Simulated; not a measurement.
# Ba6Mg23: the cost of one run

Computed with an electronic-structure code (DFT PBE, scalar-relativistic, plane waves, PAW, unless a step's input says otherwise).

### 1 Starting point

The structure is cubic, space group Fm-3m (No. 225). Conventional cell: a = 15.194 Å, b = 15.194 Å, c = 15.194 Å, α = 90.00°, β = 90.00°, γ = 90.00°. Around Ba (site symmetry 4mm) lie 12 Mg at 3.66 to 3.85 Å. Mg (site symmetry 3m) is surrounded by 10 Mg at 3.24 to 3.74 Å and 3 Ba at 3.66 Å. Mg (site symmetry 3m) is surrounded by 9 Mg at 3.11 to 3.25 Å. Mg (site symmetry mmm) has 8 Mg at 3.11 to 3.31 Å as nearest neighbours. Mg (site symmetry m-3m) is surrounded by 8 Mg at 3.24 Å.

Structure file:

```
CELL_PARAMETERS angstrom
0.00000 7.59695 7.59695
7.59695 0.00000 7.59695
7.59695 7.59695 0.00000
ATOMIC_POSITIONS crystal
Ba 0.21082 0.78918 0.21082
Ba 0.21082 0.78918 0.78918
Ba 0.21082 0.21082 0.78918
Ba 0.78918 0.21082 0.21082
Ba 0.78918 0.78918 0.21082
Ba 0.78918 0.21082 0.78918
Mg 0.62304 0.62304 0.62304
Mg 0.17748 0.46757 0.17748
Mg 0.00000 0.50000 0.50000
Mg 0.50000 0.50000 0.50000
Mg 0.82252 0.82252 0.82252
Mg 0.82252 0.82252 0.53243
Mg 0.17748 0.17748 0.46757
Mg 0.62304 0.62304 0.13088
Mg 0.37696 0.86912 0.37696
Mg 0.50000 0.50000 0.00000
Mg 0.13088 0.62304 0.62304
Mg 0.86912 0.37696 0.37696
Mg 0.82252 0.53243 0.82252
Mg 0.17748 0.17748 0.17748
Mg 0.46757 0.17748 0.17748
Mg 0.50000 0.00000 0.50000
Mg 0.62304 0.13088 0.62304
Mg 0.37696 0.37696 0.37696
Mg 0.37696 0.37696 0.86912
Mg 0.50000 0.00000 0.00000
Mg 0.53243 0.82252 0.82252
Mg 0.00000 0.50000 0.00000
Mg 0.00000 0.00000 0.50000
```

(A quick probe on a coarse mesh, which set the mesh and smearing, is not shown.)

### 3 The relaxation

The input, input.yaml:

```yaml
crystal:
  lattice:
    - [0.0, 7.5969509569, 7.5969509569]
    - [7.5969509569, 0.0, 7.5969509569]
    - [7.5969509569, 7.5969509569, 0.0]
  atoms:
    - { symbol: Ba, position: [0.21081529, 0.78918471, 0.21081529] }
    - { symbol: Ba, position: [0.21081529, 0.78918471, 0.78918471] }
    - { symbol: Ba, position: [0.21081529, 0.21081529, 0.78918471] }
    - { symbol: Ba, position: [0.78918471, 0.21081529, 0.21081529] }
    - { symbol: Ba, position: [0.78918471, 0.78918471, 0.21081529] }
    - { symbol: Ba, position: [0.78918471, 0.21081529, 0.78918471] }
    - { symbol: Mg, position: [0.62303953, 0.62303953, 0.62303953] }
    - { symbol: Mg, position: [0.17747574, 0.46757278, 0.17747574] }
    - { symbol: Mg, position: [0.0, 0.5, 0.5] }
    - { symbol: Mg, position: [0.5, 0.5, 0.5] }
    - { symbol: Mg, position: [0.82252426, 0.82252426, 0.82252426] }
    - { symbol: Mg, position: [0.82252426, 0.82252426, 0.53242722] }
    - { symbol: Mg, position: [0.17747574, 0.17747574, 0.46757278] }
    - { symbol: Mg, position: [0.62303953, 0.62303953, 0.13088142] }
    - { symbol: Mg, position: [0.37696047, 0.86911858, 0.37696047] }
    - { symbol: Mg, position: [0.5, 0.5, 0.0] }
    - { symbol: Mg, position: [0.13088142, 0.62303953, 0.62303953] }
    - { symbol: Mg, position: [0.86911858, 0.37696047, 0.37696047] }
    - { symbol: Mg, position: [0.82252426, 0.53242722, 0.82252426] }
    - { symbol: Mg, position: [0.17747574, 0.17747574, 0.17747574] }
    - { symbol: Mg, position: [0.46757278, 0.17747574, 0.17747574] }
    - { symbol: Mg, position: [0.5, 0.0, 0.5] }
    - { symbol: Mg, position: [0.62303953, 0.13088142, 0.62303953] }
    - { symbol: Mg, position: [0.37696047, 0.37696047, 0.37696047] }
    - { symbol: Mg, position: [0.37696047, 0.37696047, 0.86911858] }
    - { symbol: Mg, position: [0.5, 0.0, 0.0] }
    - { symbol: Mg, position: [0.53242722, 0.82252426, 0.82252426] }
    - { symbol: Mg, position: [0.0, 0.5, 0.0] }
    - { symbol: Mg, position: [0.0, 0.0, 0.5] }
basis:
  ecutwfc: 420
kpoints:
  mp_grid: { grid: [4, 4, 4] }
hamiltonian:
  xc: pbe
scf:
  occupations: { method: gaussian, width: 0.1 }
output:
  forces: true
  stress: true
  eigenvalues: true
  write_density: true
  write_potential: true
  elf: true
  volumetric_format: npy
relax:
  adjacent_minimum: "off"
  f_tol: 0.01
  max_steps: 80
  cell: { stress_tol: 0.05 }
```

Launch:

```sh
$ dft run input.yaml --threads 1 --pin off --max-ram 2560MiB --backend cpu --events-out ev --progress --plain --runs-dir out
```

**Question.** How long does this run take on 1 thread of Arm Neoverse V2, shared host, and how much memory does it need?

About 6.2 min, with a peak of 1.6 GiB.
